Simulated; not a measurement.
# YSi2Rh: the cost of one run

Program: an electronic-structure code. Level of theory: DFT PBE, plane waves, PAW, scalar-relativistic, no spin polarisation. These are calculated values, not measurements.

## Step 1: Starting point

The cell holds 4 atoms (RhSi2Y): a = 4.091 Å, b = 4.078 Å, c = 5.790 Å, α = 66.84°, β = 69.74°, γ = 87.94°.

Coordinates:

```
CELL_PARAMETERS angstrom
0.07365 4.09031 0.04721
4.07721 0.07365 -0.06756
2.15856 2.02389 -4.97629
ATOMIC_POSITIONS crystal
Rh 0.72427 0.24133 0.50634
Y 0.96593 0.01888 0.01372
Si 0.36659 0.38690 0.26859
Si 0.59750 0.63527 0.76592
```

## Step 2: Dynamics

input.yaml

```yaml
crystal:
  lattice:
    - [0.073651, 4.090314, 0.047212]
    - [4.077208, 0.073651, -0.067562]
    - [2.158559, 2.023891, -4.976292]
  atoms:
    - { symbol: Rh, position: [0.724271, 0.241332, 0.506342] }
    - { symbol: "Y", position: [0.965928, 0.018878, 0.013722] }
    - { symbol: Si, position: [0.366593, 0.386901, 0.268594] }
    - { symbol: Si, position: [0.597504, 0.635273, 0.765917] }
kpoints:
  mp_grid: { grid: [4, 4, 3] }
magnetization:
  spin_polarized: false
scf:
  occupations: { method: cold, width: 0.15 }
hamiltonian:
  pseudopotentials: { kind: paw }
  xc: pbe
basis:
  ecutwfc: 420
md:
  timestep: 3.0
  n_steps: 60
  ensemble: nvt_langevin
  temperature: 300.0
  initial_velocities: maxwell_boltzmann
  seed: 605255
```

Started as:

```console
$ dft run input.yaml --threads 2 --pin off --max-ram 2560MiB --backend cpu --events-out ev --progress --plain --runs-dir out
```

**Question.** How long does this run take on 2 threads of an Arm CPU, shared host, and how much memory does it need?

About 3.3 min, with a peak of 0.38 GiB.
